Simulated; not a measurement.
Crystal: HfGe.

```
Hf Ge
1.0
     3.93351    0.00000    0.00000
    -1.96675    3.40652    0.00000
     0.00000    0.00000    3.50962
Hf Ge
1 1
Cartesian
  0.0000 0.0000 1.7548
  0.0000 2.2710 1.7548
```

The cell was built by a generator and needn't be a form met in nature.

```yaml
Program: an electronic-structure code
Task: relaxation of cell and atoms
Functional: HF
Potentials_or_basis: built-in PAW
Cutoff: "420 eV (not typed: the program's choice for these potentials)"
k_mesh: 4 × 4 × 4
Occupations: fermi-dirac, width 0.05 eV
Spin: no spin polarisation
```

At the start: volume 23.51 Å³/atom.

How do energy, volume and symmetry change on relaxing?

It ends after 12 steps and the volume is 33.29 Å³/atom (+41.6 %); space group P-6m2 (No. 187, to 0.05 Å).

Step by step:
| step | energy change (eV) | largest force (eV/Å) | volume (Å³) |
| --- | --- | --- | --- |
| 1 | 0.0000 | 0.0000 | 47.03 |
| 2 | -1.9029 | 0.0000 | 51.59 |
| 3 | -3.0207 | 0.0000 | 56.34 |
| 4 | -3.6045 | 0.0000 | 60.58 |
| 5 | -3.7920 | 0.0000 | 61.29 |
| 6 | -3.8016 | 0.0000 | 62.97 |
| 7 | -3.8020 | 0.0000 | 63.01 |
| 8 | -3.9988 | 0.0000 | 63.01 |
| 9 | -4.0368 | 0.0000 | 65.24 |
| 10 | -4.0405 | 0.0000 | 66.61 |
| 11 | -4.0405 | 0.0000 | 66.57 |
| 12 | -4.0467 | 0.0000 | 66.57 |

Final structure:
```cif
data_structure
_symmetry_space_group_name_H-M 'P 1'
_symmetry_Int_Tables_number 1
_cell_length_a 4.8045
_cell_length_b 4.8045
_cell_length_c 3.3302
_cell_angle_alpha 90.000
_cell_angle_beta 90.000
_cell_angle_gamma 120.000
_cell_volume 66.57
loop_
_atom_site_label
_atom_site_type_symbol
_atom_site_fract_x
_atom_site_fract_y
_atom_site_fract_z
_atom_site_occupancy
Hf1 Hf 0.00000 0.00000 0.50000 1
Ge1 Ge 0.33333 0.66667 0.50000 1
```

Caveat: the k mesh is coarse (spacing up to 0.46 Å⁻¹), so the values aren't converged, least of all with exact exchange; the volume moved by over 15 %; the plane-wave basis is chosen anew once the cell has moved, so the energies of steps on either side of that aren't comparable; the PAW data sets come from PBE, with cores solved anew for the run's functional, which leaves a small shift of forces and pressure.

Cost: the HF cell relaxation behind this (2 atoms in its input) took 3.6 min on one NVIDIA H100 GPU, with 2 threads of AMD EPYC 7R13 (Zen 3). The host was shared with other jobs. The program was a development build.
